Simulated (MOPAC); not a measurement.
# CH5In (SMILES [CH3][InH2]): PM6

What is the adiabatic ionisation energy of CH5In at PM6? 

The results are computed with MOPAC 23.2.5.

1 further run of the same task is left out (set aside as unsound or not needed).

## (1) The molecule

CH5In: 7 atoms, total charge 0, spin state singlet. As SMILES, `[CH3][InH2]`. All atoms were displaced at random from a relaxed shape. The run starts from this shape.

Bond lengths: C1–In2 2.156 Å, C1–H3 1.113 Å, C1–H4 1.096 Å, C1–H5 1.088 Å, In2–H6 1.731 Å, In2–H7 1.728 Å. Angles: C1–In2–H6 120.9°, C1–In2–H7 119.7°, In2–C1–H3 111.6°, In2–C1–H4 109.0°, In2–C1–H5 111.3°, H6–In2–H7 119.4°, H3–C1–H4 109.4°, H3–C1–H5 108.4°, H4–C1–H5 107.0°.

## (2) A geometry optimisation at PM6

job.mop reads:

```
PM6 DISP GNORM=0.01 CYCLES=300 PRECISE BONDS AUX(PRECISION=6) THREADS=1
PM6 optimise
[CH3][InH2]
C     -0.522198    -0.699411    -0.495556
In     0.592958     0.784170     0.601007
H     -1.426465    -1.028439     0.064081
H     -0.824415    -0.278161    -1.460687
H      0.087022    -1.574779    -0.708293
H     -0.150723     1.694493     1.871068
H      2.236520     1.108571     0.176416
```

Started as:

```bash
mopac job.mop
```

job.out:

```text
MOPAC v23.2.5
PM6 CALCULATION RESULTS
[...]
 *  GNORM      - EXIT WHEN GRADIENT NORM DROPS BELOW 0.010
[...]
           Empirical Formula: C H5 In  =     7 atoms
      MOLECULAR POINT GROUP   :   C1
[...]
 CYCLE:     1 TIME:   0.000 TIME LEFT:  2.00D  GRAD.:   136.656 HEAT:  69.83464
[...]
 CYCLE:    29 TIME:   0.000 TIME LEFT:  2.00D  GRAD.:     0.005 HEAT:  61.66926
[...]
     SCF FIELD WAS ACHIEVED
[...]
                              SUM =         61.66926 KCAL/MOL = FINAL HEAT OF FORMATION
          TOTAL ENERGY            =       -242.59099 EV
          ELECTRONIC ENERGY       =       -613.07346 EV
          CORE-CORE REPULSION     =        370.48248 EV
          COSMO AREA              =         96.21 SQUARE ANGSTROMS
          COSMO VOLUME            =         78.54 CUBIC ANGSTROMS
          GRADIENT NORM           =          0.00484          =       0.00183 PER ATOM
          IONIZATION POTENTIAL    =         10.601848 EV
          HOMO LUMO ENERGIES (EV) =        -10.602  2.362
          NO. OF FILLED LEVELS    =          6
          MOLECULAR WEIGHT        =        131.8705         POINT GROUP:  C1
[...]
                             CARTESIAN COORDINATES
   1    C       -0.518620487    -0.690975228    -0.491531333
   2   In        0.587879042     0.779334089     0.592223964
   3    H       -1.402959884    -0.969980932     0.062731938
   4    H       -0.807408813    -0.276323545    -1.447276428
   5    H        0.100330113    -1.562308428    -0.651284850
   6    H       -0.254803046     1.666962733     1.959637848
   7    H        2.328640177     1.085829493     0.098627287
           Empirical Formula: C H5 In  =     7 atoms
      MOLECULAR POINT GROUP   :   C1
[...]
              NET ATOMIC CHARGES AND DIPOLE CONTRIBUTIONS
  ATOM NO.   TYPE          CHARGE      No. of ELECS.   s-Pop       p-Pop
    1          C          -0.736123        4.7361     1.10851     3.62761
    2         In           0.206255        2.7937     1.10707     1.68668
    3          H           0.159475        0.8405     0.84052
    4          H           0.159189        0.8408     0.84081
    5          H           0.159392        0.8406     0.84061
    6          H           0.025944        0.9741     0.97406
    7          H           0.025868        0.9741     0.97413
 DIPOLE           X         Y         Z       TOTAL
 POINT-CHG.     1.058     1.407     1.024     2.037
 HYBRID        -0.626    -0.833    -0.625     1.215
 SUM            0.433     0.575     0.399     0.823
[...]
 * JOB ENDED NORMALLY *
[...]
```

Wall time 0.08 s (1 thread of Arm Neoverse N1, shared host).

Steps, from the record of the run:

```csv
step,energy from the first frame kept (eV),largest force (eV/Å)
0,0.0000,3.6185
2,-0.3189,1.0922
4,-0.3427,0.2364
6,-0.3467,0.1607
8,-0.3523,0.1762
10,-0.3532,0.0471
12,-0.3535,0.0229
14,-0.3537,0.0627
16,-0.3541,0.0083
18,-0.3541,0.0035
20,-0.3541,0.0021
22,-0.3541,0.0012
24,-0.3541,0.0005
26,-0.3541,0.0010
28,-0.3541,0.0001
```

After the run. Bond lengths: C1–In2 2.136 Å, C1–H3 1.080 Å, C1–H4 1.081 Å, C1–H5 1.081 Å, In2–H6 1.835 Å, In2–H7 1.835 Å. Angles: C1–In2–H6 118.2°, C1–In2–H7 118.0°, In2–C1–H3 110.0°, In2–C1–H4 108.8°, In2–C1–H5 109.5°, H6–In2–H7 123.7°, H3–C1–H4 109.5°, H3–C1–H5 109.7°, H4–C1–H5 109.4°.

## (3) The doublet cation: a structure relaxation at PM6

mol.mop reads:

```
CYCLES=300 UHF GNORM=0.05 DISP DOUBLET CHARGE=1 PM6 AUX(PRECISION=9) THREADS=1
CH5In charge 1

C     -0.518620 +1    -0.690975 +1    -0.491531 +1
In     0.587879 +1     0.779334 +1     0.592224 +1
H     -1.402960 +1    -0.969981 +1     0.062732 +1
H     -0.807409 +1    -0.276324 +1    -1.447276 +1
H      0.100330 +1    -1.562308 +1    -0.651285 +1
H     -0.254803 +1     1.666963 +1     1.959638 +1
H      2.328640 +1     1.085829 +1     0.098627 +1
```

Started as:

```bash
mopac mol.mop
```

mol.out:

```text
MOPAC v23.2.5
PM6 CALCULATION RESULTS
[...]
 *  GNORM      - EXIT WHEN GRADIENT NORM DROPS BELOW 0.050
[...]
           Empirical Formula: C H5 In  =     7 atoms
      MOLECULAR POINT GROUP   :   C1
[...]
 CYCLE:     1 TIME:   0.008 TIME LEFT:  2.00D  GRAD.:   145.047 HEAT:  294.4827
[...]
 CYCLE:    46 TIME:   0.000 TIME LEFT:  2.00D  GRAD.:     0.023 HEAT:  264.4796
[...]
     SCF FIELD WAS ACHIEVED
[...]
                              SUM =        264.47957 KCAL/MOL = FINAL HEAT OF FORMATION
          TOTAL ENERGY            =       -233.79630 EV
          ELECTRONIC ENERGY       =       -595.93992 EV
          CORE-CORE REPULSION     =        362.14362 EV
          COSMO AREA              =        100.40 SQUARE ANGSTROMS
          COSMO VOLUME            =         83.04 CUBIC ANGSTROMS
          GRADIENT NORM           =          0.02261          =       0.00854 PER ATOM
          IONIZATION POTENTIAL    =         16.198613 EV
          ALPHA SOMO LUMO (EV)    =        -16.199 -5.247
          BETA  SOMO LUMO (EV)    =        -17.817 -5.687
          NO. OF ALPHA ELECTRONS  =          6
          NO. OF BETA  ELECTRONS  =          5
          MOLECULAR WEIGHT        =        131.8705         POINT GROUP:  C1
[...]
                             CARTESIAN COORDINATES
   1    C       -0.672560827    -0.647129263    -0.371293169
   2   In        0.770767821     0.714541324     0.408250052
   3    H       -1.494666540    -0.778281060     0.335797970
   4    H       -1.069324011    -0.260995352    -1.313889802
   5    H       -0.199077548    -1.616039292    -0.551796007
   6    H       -0.810663354     1.269648110     2.109985062
   7    H        2.116912271     1.870041392     0.990883321
           Empirical Formula: C H5 In  =     7 atoms
      MOLECULAR POINT GROUP   :   C1
[...]
              NET ATOMIC CHARGES AND DIPOLE CONTRIBUTIONS
  ATOM NO.   TYPE          CHARGE      No. of ELECS.   s-Pop       p-Pop
    1          C          -0.547314        4.5473     1.11678     3.43053
    2         In           0.600848        2.3992     1.29453     1.10462
    3          H           0.204827        0.7952     0.79517
    4          H           0.206504        0.7935     0.79350
    5          H           0.206868        0.7931     0.79313
    6          H           0.050795        0.9492     0.94921
    7          H           0.277472        0.7225     0.72253
 DIPOLE           X         Y         Z       TOTAL
 POINT-CHG.     1.011     1.212     0.866     1.801
 HYBRID        -0.525    -0.441    -0.214     0.719
 SUM            0.486     0.771     0.652     1.120
[...]
                    (S**2)  =    0.753959
[...]
 * JOB ENDED NORMALLY *
[...]
```

Run time: 0.12 s. Hardware: 1 thread of Arm Neoverse N1, shared host.

The path in brief:

```csv
step,energy from the first frame kept (eV),largest force (eV/Å)
0,0.0000,4.3080
2,-0.6197,1.0623
4,-0.7662,0.7226
6,-0.9296,1.3056
8,-1.1490,0.7229
10,-1.2228,0.7156
12,-1.2583,0.3811
14,-1.2682,0.1255
16,-1.2748,0.1793
18,-1.2792,0.1172
20,-1.2808,0.0993
22,-1.2830,0.0535
24,-1.2838,0.0467
26,-1.2843,0.0493
28,-1.2860,0.2056
30,-1.2891,0.0816
32,-1.2937,0.1664
34,-1.3003,0.0594
36,-1.3010,0.0205
38,-1.3010,0.0139
40,-1.3010,0.0047
42,-1.3011,0.0031
44,-1.3011,0.0023
45,-1.3011,0.0005
```

After the run. Bond lengths: C1–In2 2.132 Å, C1–H3 1.092 Å, C1–H4 1.093 Å, C1–H5 1.093 Å, In2–H7 1.867 Å. Angles: C1–In2–H7 175.9°, In2–C1–H3 110.5°, In2–C1–H4 109.6°, In2–C1–H5 109.5°, H3–C1–H4 109.1°, H3–C1–H5 109.1°, H4–C1–H5 109.1°.

## (4) Summary of results

At PM6:

| quantity | value |
| --- | --- |
| run 1, PM6: total energy at the end | -8.91505 Eh |
| run 1, PM6: dipole moment | 0.82 D |
| run 1, PM6: HOMO energy | -10.60 eV |
| run 1, PM6: LUMO energy | 2.36 eV |
| run 1, PM6: HOMO–LUMO gap | 12.96 eV |
| run 1, PM6: heat of formation | 61.7 kcal/mol |
| doublet cation: total energy at the end | -8.59186 Eh |
| doublet cation: HOMO energy (over α and β) | -16.20 eV |
| doublet cation: LUMO energy (over α and β) | -5.69 eV |
| doublet cation: heat of formation | 264.5 kcal/mol |
| doublet cation: ⟨S²⟩ | 0.754 |
| adiabatic ionisation energy (to the doublet cation, no zero-point term) | 8.795 eV |

The adiabatic ionisation energy (to the doublet cation, no zero-point term) is 8.79 eV (203 kcal/mol). The second species lost a bond as it relaxed, so this leads to another structure. The optimisation (run 1, PM6) took 28 steps and changed the energy by -0.354 eV. The optimisation (doublet cation) took 45 steps and changed the energy by -1.301 eV.
